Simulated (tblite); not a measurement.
# C2H8GeOSe (SMILES CC[O][GeH2][SeH]): a chain of runs

Aim: a series of 8 runs (GFN2-xTB) of C2H8GeOSe. The setting varied is the fmax, accuracy. 

Program for the calculation: tblite 0.8.0.

9 further runs of the same task are left out: 9 set aside as unsound or not needed.

## (1) The structure to begin with

C2H8GeOSe: 13 atoms, total charge 0, spin state singlet. SMILES: `CC[O][GeH2][SeH]`. Geometry: a GFN2-xTB relaxation, a rough one for these elements and not checked as a minimum. This is one conformer, not always the lowest. The run starts from this shape.

Bond lengths: C1–C2 1.521 Å, C2–O3 1.415 Å, O3–Ge4 1.745 Å, Ge4–Se5 2.338 Å, C1–H6 1.087 Å, C1–H7 1.087 Å, C1–H8 1.088 Å, C2–H9 1.099 Å, C2–H10 1.096 Å, Ge4–H11 1.520 Å, Ge4–H12 1.504 Å, Se5–H13 1.440 Å. Some angles: C1–C2–O3 109.4°, C2–O3–Ge4 129.0°, O3–Ge4–Se5 109.0°, C1–C2–H9 109.8°, C1–C2–H10 110.1°, O3–C2–H9 110.8°, O3–C2–H10 108.7°, C2–C1–H6 109.9°, C2–C1–H7 109.8°, C2–C1–H8 110.2°.

## (2) A geometry optimisation at GFN2-xTB (GBSA water, solution state bar1mol) (run 1)

The input, run.py:

```python
"""GFN2-xTB geometry optimisation with ASE"""
import json
import numpy as np
from ase import Atoms
from tblite.ase import TBLite
from ase.units import kcal, mol as mol_
from ase.units import Debye
from ase.optimize import BFGS

molecule = Atoms(
    symbols=["C", "C", "O", "Ge", "Se", "H", "H", "H", "H", "H", "H", "H", "H"],
    positions=[
        [-0.634420, -0.113570, 1.870660],
        [-0.892990, 0.238680, 0.413980],
        [-0.282290, -0.729180, -0.418460],
        [0.605090, -0.496650, -1.903100],
        [2.040700, 1.331360, -1.655160],
        [-1.136470, 0.600040, 2.518240],
        [-1.008090, -1.112440, 2.079560],
        [0.433120, -0.094410, 2.077990],
        [-0.500500, 1.242160, 0.199240],
        [-1.970090, 0.244040, 0.213840],
        [-0.311510, -0.226000, -3.084500],
        [1.258900, -1.846950, -2.002580],
        [2.398550, 0.962910, -0.309700],
    ],
)
start = molecule.get_positions()

molecule.calc = TBLite(
    method="GFN2-xTB",
    charge=0,
    solvation=("gbsa", "water", "bar1mol"),
    verbosity=0,
)
opt = BFGS(molecule, trajectory="opt.traj", logfile="-")
done = opt.run(fmax=0.05, steps=400)
print("converged:", done, "after", opt.nsteps, "steps")
print(f"E: {molecule.get_potential_energy() / (kcal / mol_):.6f} kcal/mol")
print(f"Dipole: {np.linalg.norm(molecule.get_dipole_moment()) / Debye:.4f} D")
for a, q in zip(molecule, molecule.get_charges()):
    print(f"{a.symbol}{a.index + 1} {q:+.4f}")
print("Final positions (angstrom):")
for a in molecule:
    print(f"{a.symbol:<2} {a.x:12.6f} {a.y:12.6f} {a.z:12.6f}")
print(f"largest displacement {np.linalg.norm(molecule.positions - start, axis=1).max():.4f} angstrom")
json.dump(dict(energy=molecule.get_potential_energy(), forces=molecule.get_forces().tolist(), dipole=molecule.get_dipole_moment().tolist(), charges=molecule.get_charges().tolist(),
               symbols=molecule.get_chemical_symbols(), start=start.tolist(), final=molecule.positions.tolist(), success=bool(done)), open("results.json", "w"))
```

Launch:

```bash
$ python run.py
```

Standard output:

```text
Step     Time          Energy          fmax
BFGS:    0 hh:mm:ss     -478.041087        0.180052
BFGS:    1 hh:mm:ss     -478.041743        0.058068
BFGS:    2 hh:mm:ss     -478.041974        0.037986
converged: True after 2 steps
E: -11023.909900 kcal/mol
Dipole: 1.7913 D
C1 -0.1228
C2 +0.0926
O3 -0.3727
Ge4 +0.2715
Se5 -0.3027
H6 +0.0585
H7 +0.0575
H8 +0.0563
H9 +0.0339
H10 +0.0327
H11 -0.0191
H12 +0.0095
H13 +0.2050
Final positions (angstrom):
C     -0.634237    -0.113525     1.872170
C     -0.894479     0.240892     0.417296
O     -0.282206    -0.731125    -0.420266
Ge     0.606253    -0.498021    -1.904494
Se     2.040374     1.330331    -1.653325
H     -1.136537     0.600047     2.517763
H     -1.008250    -1.112418     2.079519
H      0.432956    -0.094446     2.077873
H     -0.500466     1.242293     0.198938
H     -1.970479     0.243889     0.213378
H     -0.311954    -0.225302    -3.084823
H      1.259457    -1.846722    -2.002683
H      2.399569     0.964095    -0.311335
largest displacement 0.0043 angstrom
```

Wall time 0.73 s (1 thread of Arm Neoverse V1, shared host).

Step by step:

| step | energy from the first frame kept (eV) | largest force (eV/Å) |
| --- | --- | --- |
| 0 | 0.0000 | 0.1801 |
| 1 | -0.0007 | 0.0581 |
| 2 | -0.0009 | 0.0380 |

After the run. Bond lengths: C1–C2 1.520 Å, C2–O3 1.422 Å, O3–Ge4 1.745 Å, Ge4–Se5 2.337 Å, C1–H6 1.085 Å, C1–H7 1.087 Å, C1–H8 1.087 Å, C2–H9 1.098 Å, C2–H10 1.095 Å, Ge4–H11 1.520 Å, Ge4–H12 1.502 Å, Se5–H13 1.437 Å. Some angles: C1–C2–O3 109.3°, C2–O3–Ge4 129.0°, O3–Ge4–Se5 109.0°, C1–C2–H9 110.0°, C1–C2–H10 110.3°, O3–C2–H9 110.6°, O3–C2–H10 108.4°, C2–C1–H6 109.7°, C2–C1–H7 109.8°, C2–C1–H8 110.2°.

## (3) A geometry optimisation at GFN2-xTB (GBSA water, solution state bar1mol) (run 2)

The input, xtb_job.py:

```python
import json
import numpy as np
from ase import Atoms
from tblite.ase import TBLite
from ase.units import Debye
from ase.optimize import BFGS

molecule = Atoms(
    symbols=["C", "C", "O", "Ge", "Se", "H", "H", "H", "H", "H", "H", "H", "H"],
    positions=[
        [-0.634420, -0.113570, 1.870660],
        [-0.892990, 0.238680, 0.413980],
        [-0.282290, -0.729180, -0.418460],
        [0.605090, -0.496650, -1.903100],
        [2.040700, 1.331360, -1.655160],
        [-1.136470, 0.600040, 2.518240],
        [-1.008090, -1.112440, 2.079560],
        [0.433120, -0.094410, 2.077990],
        [-0.500500, 1.242160, 0.199240],
        [-1.970090, 0.244040, 0.213840],
        [-0.311510, -0.226000, -3.084500],
        [1.258900, -1.846950, -2.002580],
        [2.398550, 0.962910, -0.309700],
    ],
)
start = molecule.get_positions()

molecule.calc = TBLite(
    method="GFN2-xTB",
    solvation=("gbsa", "water", "bar1mol"),
    verbosity=0,
)
opt = BFGS(molecule, trajectory="opt.traj", logfile="-")
done = opt.run(fmax=0.02, steps=400)
print("converged:", done, "after", opt.nsteps, "steps")
print(f"Energy: {molecule.get_potential_energy():.6f} eV")
print(f"Dipole: {np.linalg.norm(molecule.get_dipole_moment()) / Debye:.4f} D")
for a, q in zip(molecule, molecule.get_charges()):
    print(f"{a.symbol}{a.index + 1} {q:+.4f}")
print("Final positions (angstrom):")
for a in molecule:
    print(f"{a.symbol:<2} {a.x:12.6f} {a.y:12.6f} {a.z:12.6f}")
print(f"largest displacement {np.linalg.norm(molecule.positions - start, axis=1).max():.4f} angstrom")
json.dump(dict(energy=molecule.get_potential_energy(), forces=molecule.get_forces().tolist(), dipole=molecule.get_dipole_moment().tolist(), charges=molecule.get_charges().tolist(),
               symbols=molecule.get_chemical_symbols(), start=start.tolist(), final=molecule.positions.tolist(), success=bool(done)), open("results.json", "w"))
```

Launch:

```bash
$ python xtb_job.py
```

Standard output:

```text
Step     Time          Energy          fmax
BFGS:    0 hh:mm:ss     -478.041087        0.180052
BFGS:    1 hh:mm:ss     -478.041743        0.058068
BFGS:    2 hh:mm:ss     -478.041974        0.037986
BFGS:    3 hh:mm:ss     -478.042075        0.037656
BFGS:    4 hh:mm:ss     -478.042233        0.040028
BFGS:    5 hh:mm:ss     -478.042379        0.040478
BFGS:    6 hh:mm:ss     -478.042544        0.041236
BFGS:    7 hh:mm:ss     -478.042671        0.027536
BFGS:    8 hh:mm:ss     -478.042768        0.029000
BFGS:    9 hh:mm:ss     -478.042855        0.030783
BFGS:   10 hh:mm:ss     -478.042959        0.032332
BFGS:   11 hh:mm:ss     -478.043091        0.032014
BFGS:   12 hh:mm:ss     -478.043247        0.038573
BFGS:   13 hh:mm:ss     -478.043404        0.032348
BFGS:   14 hh:mm:ss     -478.043531        0.028215
BFGS:   15 hh:mm:ss     -478.043618        0.025718
BFGS:   16 hh:mm:ss     -478.043683        0.019997
converged: True after 16 steps
Energy: -478.043683 eV
Dipole: 1.7784 D
C1 -0.1228
C2 +0.0928
O3 -0.3726
Ge4 +0.2726
Se5 -0.3061
H6 +0.0586
H7 +0.0574
H8 +0.0564
H9 +0.0341
H10 +0.0327
H11 -0.0211
H12 +0.0105
H13 +0.2076
Final positions (angstrom):
C     -0.638787    -0.114830     1.875280
C     -0.902942     0.235539     0.419215
O     -0.305013    -0.741752    -0.422505
Ge     0.604500    -0.504576    -1.896689
Se     2.026988     1.332984    -1.654041
H     -1.139756     0.604443     2.516760
H     -1.015588    -1.112165     2.087557
H      0.429358    -0.096212     2.078924
H     -0.502640     1.233588     0.195949
H     -1.980486     0.247977     0.222177
H     -0.301571    -0.217549    -3.083437
H      1.269318    -1.847391    -2.010390
H      2.456620     0.979934    -0.328791
largest displacement 0.0635 angstrom
```

Run time: 0.83 s. Hardware: 1 thread of Arm Neoverse V1, shared host.

The path in brief:

```
step  energy from the first frame kept (eV)  largest force (eV/Å)
   0                                 0.0000                0.1801
   1                                -0.0007                0.0581
   2                                -0.0009                0.0380
   3                                -0.0010                0.0377
   4                                -0.0011                0.0400
   5                                -0.0013                0.0405
   6                                -0.0015                0.0412
   7                                -0.0016                0.0275
   8                                -0.0017                0.0290
   9                                -0.0018                0.0308
  10                                -0.0019                0.0323
  11                                -0.0020                0.0320
  12                                -0.0022                0.0386
  13                                -0.0023                0.0323
  14                                -0.0024                0.0282
  15                                -0.0025                0.0257
  16                                -0.0026                0.0200
```

After the run. Bond lengths: C1–C2 1.521 Å, C2–O3 1.422 Å, O3–Ge4 1.748 Å, Ge4–Se5 2.336 Å, C1–H6 1.086 Å, C1–H7 1.087 Å, C1–H8 1.088 Å, C2–H9 1.098 Å, C2–H10 1.095 Å, Ge4–H11 1.520 Å, Ge4–H12 1.503 Å, Se5–H13 1.437 Å. Some angles: C1–C2–O3 109.6°, C2–O3–Ge4 128.7°, O3–Ge4–Se5 109.6°, C1–C2–H9 109.9°, C1–C2–H10 110.2°, O3–C2–H9 110.6°, O3–C2–H10 108.4°, C2–C1–H6 109.4°, C2–C1–H7 109.8°, C2–C1–H8 110.2°.

## (4) A structure relaxation at GFN2-xTB (GBSA water, solution state bar1mol) (run 3)

The input, script.py:

```python
import json
import numpy as np
from ase import Atoms
from tblite.ase import TBLite
from ase.units import kcal, mol as mol_
from ase.units import Debye
from ase.optimize import BFGS

system = Atoms(
    symbols=["C", "C", "O", "Ge", "Se", "H", "H", "H", "H", "H", "H", "H", "H"],
    positions=[
        [-0.634420, -0.113570, 1.870660],
        [-0.892990, 0.238680, 0.413980],
        [-0.282290, -0.729180, -0.418460],
        [0.605090, -0.496650, -1.903100],
        [2.040700, 1.331360, -1.655160],
        [-1.136470, 0.600040, 2.518240],
        [-1.008090, -1.112440, 2.079560],
        [0.433120, -0.094410, 2.077990],
        [-0.500500, 1.242160, 0.199240],
        [-1.970090, 0.244040, 0.213840],
        [-0.311510, -0.226000, -3.084500],
        [1.258900, -1.846950, -2.002580],
        [2.398550, 0.962910, -0.309700],
    ],
)
start = system.get_positions()

system.calc = TBLite(
    method="GFN2-xTB",
    multiplicity=1,
    solvation=("gbsa", "water", "bar1mol"),
    verbosity=0,
)
opt = BFGS(system, trajectory="opt.traj", logfile="-")
done = opt.run(fmax=0.005, steps=400)
print("converged:", done, "after", opt.nsteps, "steps")
print(f"Potential energy: {system.get_potential_energy() / (kcal / mol_):.6f} kcal/mol")
print(f"Dipole: {np.linalg.norm(system.get_dipole_moment()) / Debye:.4f} D")
print("Charges:", np.round(system.get_charges(), 4))
print("Final positions (angstrom):")
for a in system:
    print(f"{a.symbol:<2} {a.x:12.6f} {a.y:12.6f} {a.z:12.6f}")
print(f"largest displacement {np.linalg.norm(system.positions - start, axis=1).max():.4f} angstrom")
json.dump(dict(energy=system.get_potential_energy(), forces=system.get_forces().tolist(), dipole=system.get_dipole_moment().tolist(), charges=system.get_charges().tolist(),
               symbols=system.get_chemical_symbols(), start=start.tolist(), final=system.positions.tolist(), success=bool(done)), open("results.json", "w"))
```

Launch:

```bash
$ python script.py
```

Standard output:

```text
Step     Time          Energy          fmax
BFGS:    0 hh:mm:ss     -478.041087        0.180052
BFGS:    1 hh:mm:ss     -478.041743        0.058068
BFGS:    2 hh:mm:ss     -478.041974        0.037986
BFGS:    3 hh:mm:ss     -478.042075        0.037656
BFGS:    4 hh:mm:ss     -478.042233        0.040028
BFGS:    5 hh:mm:ss     -478.042379        0.040478
BFGS:    6 hh:mm:ss     -478.042544        0.041236
BFGS:    7 hh:mm:ss     -478.042671        0.027536
BFGS:    8 hh:mm:ss     -478.042768        0.029000
BFGS:    9 hh:mm:ss     -478.042855        0.030783
[... 72 lines of this table left out ...]
BFGS:   82 hh:mm:ss     -478.048191        0.008435
BFGS:   83 hh:mm:ss     -478.048199        0.005772
BFGS:   84 hh:mm:ss     -478.048203        0.005852
BFGS:   85 hh:mm:ss     -478.048205        0.004689
converged: True after 85 steps
Potential energy: -11024.053594 kcal/mol
Dipole: 1.6387 D
Charges: [-0.1225  0.0945 -0.3734  0.2717 -0.3125  0.0573  0.057   0.0576  0.031
  0.03   -0.0186  0.0158  0.2121]
Final positions (angstrom):
C     -0.693951    -0.115356     1.897564
C     -0.930300     0.228644     0.435636
O     -0.276006    -0.727381    -0.387128
Ge     0.609059    -0.470358    -1.872534
Se     2.009551     1.389388    -1.665316
H     -1.233652     0.584276     2.528876
H     -1.042225    -1.125074     2.098340
H      0.367021    -0.061805     2.128025
H     -0.556908     1.239458     0.223850
H     -2.001927     0.205016     0.208569
H     -0.326150    -0.195071    -3.037932
H      1.301318    -1.797583    -1.979973
H      2.774169     0.845835    -0.577967
largest displacement 0.4762 angstrom
```

Wall time 1.3 s (1 thread of Arm Neoverse V1, shared host).

Steps, from the record of the run:

```csv
step,energy from the first frame kept (eV),largest force (eV/Å)
0,0.0000,0.1801
4,-0.0011,0.0400
8,-0.0017,0.0290
12,-0.0022,0.0386
16,-0.0026,0.0200
20,-0.0030,0.0324
24,-0.0037,0.0450
28,-0.0045,0.0278
32,-0.0050,0.0292
36,-0.0057,0.0458
40,-0.0059,0.0207
44,-0.0061,0.0154
48,-0.0061,0.0125
52,-0.0062,0.0207
56,-0.0064,0.0312
60,-0.0066,0.0172
64,-0.0068,0.0161
68,-0.0069,0.0110
72,-0.0069,0.0122
76,-0.0070,0.0146
80,-0.0071,0.0140
84,-0.0071,0.0058
85,-0.0071,0.0047
```

After the run. Bond lengths: C1–C2 1.520 Å, C2–O3 1.421 Å, O3–Ge4 1.748 Å, Ge4–Se5 2.337 Å, C1–H6 1.086 Å, C1–H7 1.087 Å, C1–H8 1.087 Å, C2–H9 1.098 Å, C2–H10 1.096 Å, Ge4–H11 1.519 Å, Ge4–H12 1.501 Å, Se5–H13 1.436 Å. Some angles: C1–C2–O3 109.4°, C2–O3–Ge4 128.8°, O3–Ge4–Se5 110.2°, C1–C2–H9 109.9°, C1–C2–H10 110.3°, O3–C2–H9 110.6°, O3–C2–H10 108.4°, C2–C1–H6 109.6°, C2–C1–H7 109.8°, C2–C1–H8 110.1°.

Runs 4 to 7 aren't shown in full; the table further down has their settings and results.

## (5) Energy and gradient at GFN2-xTB (GBSA water, solution state bar1mol) (run 8)

The input, script.py:

```python
import json
import numpy as np
from tblite.interface import Calculator
from tblite.interface import symbols_to_numbers

geometry = """
C     -0.634420    -0.113570     1.870660
C     -0.892990     0.238680     0.413980
O     -0.282290    -0.729180    -0.418460
Ge     0.605090    -0.496650    -1.903100
Se     2.040700     1.331360    -1.655160
H     -1.136470     0.600040     2.518240
H     -1.008090    -1.112440     2.079560
H      0.433120    -0.094410     2.077990
H     -0.500500     1.242160     0.199240
H     -1.970090     0.244040     0.213840
H     -0.311510    -0.226000    -3.084500
H      1.258900    -1.846950    -2.002580
H      2.398550     0.962910    -0.309700
"""
lines = [l.split() for l in geometry.strip().splitlines()]
symbols = [l[0] for l in lines]
numbers = np.array(symbols_to_numbers(symbols))
positions = np.array([l[1:4] for l in lines], float) / 0.5291772

calc = Calculator("GFN2-xTB", numbers, positions, charge=0, uhf=0)
calc.set("accuracy", 0.01)
calc.add("gbsa-solvation", "water", "bar1mol")
result = calc.singlepoint()

print(f"Energy: {result.get('energy') * 27.211386:.8f} eV")
eps = np.atleast_2d(result.get("orbital-energies")) * 27.211386
occ = np.atleast_2d(result.get("orbital-occupations"))
filled = occ.sum(axis=0) if eps.shape[0] == 1 else occ[0]
homo = np.nonzero(filled > 0.5)[0].max()
print("  MO   occupation   energy/eV")
for i in range(max(0, homo - 4), min(eps.shape[1], homo + 5)):
    print(f"{i + 1:4d} {filled[i]:10.4f} {eps[0, i]:12.4f}")
mu = result.get("dipole") * 2.541746
print(f"dipole: {np.linalg.norm(mu):.4f} D, components " + " ".join(f"{c:.4f}" for c in mu))
q = result.get("charges")
g = result.get("gradient")
print("atom     charge      dE/dx        dE/dy        dE/dz   (Eh/bohr)")
for i, s in enumerate(symbols):
    print(f"{s:<2}{i + 1:<3} {q[i]:9.4f} {g[i, 0]:12.7f} {g[i, 1]:12.7f} {g[i, 2]:12.7f}")
print(f"gradient norm {np.linalg.norm(g):.6f} Eh/bohr")
out = {k: np.asarray(result.get(k)).tolist() for k in ("energy", "gradient", "charges", "dipole", "orbital-energies", "orbital-occupations")}
out.update(symbols=symbols, positions=(positions * 0.529177210903).tolist())
json.dump(out, open("results.json", "w"))
```

Launch:

```bash
$ python script.py
```

Standard output:

```text
------------------------------------------------------------
  cycle        total energy    energy error   density error
------------------------------------------------------------
      1     -17.48653080663  -1.7622080E+01   2.9077223E-01
      2     -17.51833250354  -3.1801697E-02   1.5616650E-01
      3     -17.50917044053   9.1620630E-03   1.4013053E-01
      4     -17.56716072830  -5.7990288E-02   3.4235483E-02
      5     -17.56707447486   8.6253434E-05   1.2983301E-02
      6     -17.56739971573  -3.2524087E-04   1.3950501E-02
[... 9 lines of this table left out ...]
     16     -17.56768606432  -1.7408297E-13   2.3675786E-07
     17     -17.56768606432  -1.8118840E-13   9.3272424E-08
------------------------------------------------------------

 total:                                   0.008 sec
Energy: -478.04108662 eV
  MO   occupation   energy/eV
  12     2.0000     -12.5037
  13     2.0000     -12.0133
  14     2.0000     -11.8293
  15     2.0000     -11.3948
  16     2.0000     -10.7081
  17     0.0000      -6.1166
  18     0.0000      -4.4370
  19     0.0000      -3.7502
  20     0.0000      -2.7791
dipole: 1.7740 D, components -1.1713 -0.7209 1.1205
atom     charge      dE/dx        dE/dy        dE/dz   (Eh/bohr)
C 1     -0.1228   -0.0001836   -0.0001480   -0.0009645
C 2      0.0939    0.0012713   -0.0020560   -0.0025320
O 3     -0.3708   -0.0005104    0.0017298    0.0015886
Ge4      0.2713   -0.0007281    0.0007833    0.0007473
Se5     -0.3005    0.0001214    0.0006228   -0.0012086
H 6      0.0577   -0.0000526    0.0001354    0.0004767
[... 5 lines of this table left out ...]
H 12     0.0092   -0.0002065   -0.0002261    0.0000113
H 13     0.2041   -0.0004415   -0.0006776    0.0010838
gradient norm 0.005020 Eh/bohr
```

Run time: 0.16 s. Hardware: 1 thread of Arm Neoverse V1, shared host.

## (6) All runs side by side

```
run                                                      level   fmax  accuracy  energy (Eh)  dipole moment (D)  wall time
  1              GFN2-xTB (GBSA water, solution state bar1mol)   0.05         –   -17.567719               1.79     0.73 s
  2              GFN2-xTB (GBSA water, solution state bar1mol)   0.02         –   -17.567781               1.78     0.83 s
  3              GFN2-xTB (GBSA water, solution state bar1mol)  0.005         –   -17.567948               1.64      1.3 s
  4  GFN2-xTB (GBSA water, accuracy 3, solution state bar1mol)      –         3   -17.567686               1.77     0.16 s
  5              GFN2-xTB (GBSA water, solution state bar1mol)      –         1   -17.567686               1.77     0.16 s
  6              GFN2-xTB (GBSA water, solution state bar1mol)      –       0.3   -17.567686               1.77     0.16 s
  7              GFN2-xTB (GBSA water, solution state bar1mol)      –       0.1   -17.567686               1.77     0.16 s
  8              GFN2-xTB (GBSA water, solution state bar1mol)      –      0.01   -17.567686               1.77     0.16 s
```

Convergence of the total energy of singlet C2H8GeOSe with the accuracy, against the last point:

```
accuracy  from the last (mEh)  wall time
       3               +0.000     0.16 s
       1               +0.000     0.16 s
     0.3               +0.000     0.16 s
     0.1               +0.000     0.16 s
    0.01               +0.000     0.16 s
```

Convergence of the dipole moment of singlet C2H8GeOSe with the accuracy, against the last point:

| accuracy | from the last (D) | wall time |
| --- | --- | --- |
| 3 | +0.0003 | 0.16 s |
| 1 | -0.0000 | 0.16 s |
| 0.3 | -0.0000 | 0.16 s |
| 0.1 | -0.0000 | 0.16 s |
| 0.01 | +0.0000 | 0.16 s |

## (7) Summary of results

| quantity | value |
| --- | --- |
| run 8, GFN2-xTB: total energy | -17.56769 Eh |
| run 8, GFN2-xTB: dipole moment | 1.77 D |
| run 8, GFN2-xTB: HOMO energy | -10.71 eV |
| run 8, GFN2-xTB: LUMO energy | -6.12 eV |
| run 8, GFN2-xTB: HOMO–LUMO gap | 4.59 eV |
| run 8, GFN2-xTB: largest force on an atom | 0.180 eV/Å |

What this shows: Over the runs the total energy spans 0.007 eV. All runs together took 3.7 s, the longest 1.3 s.
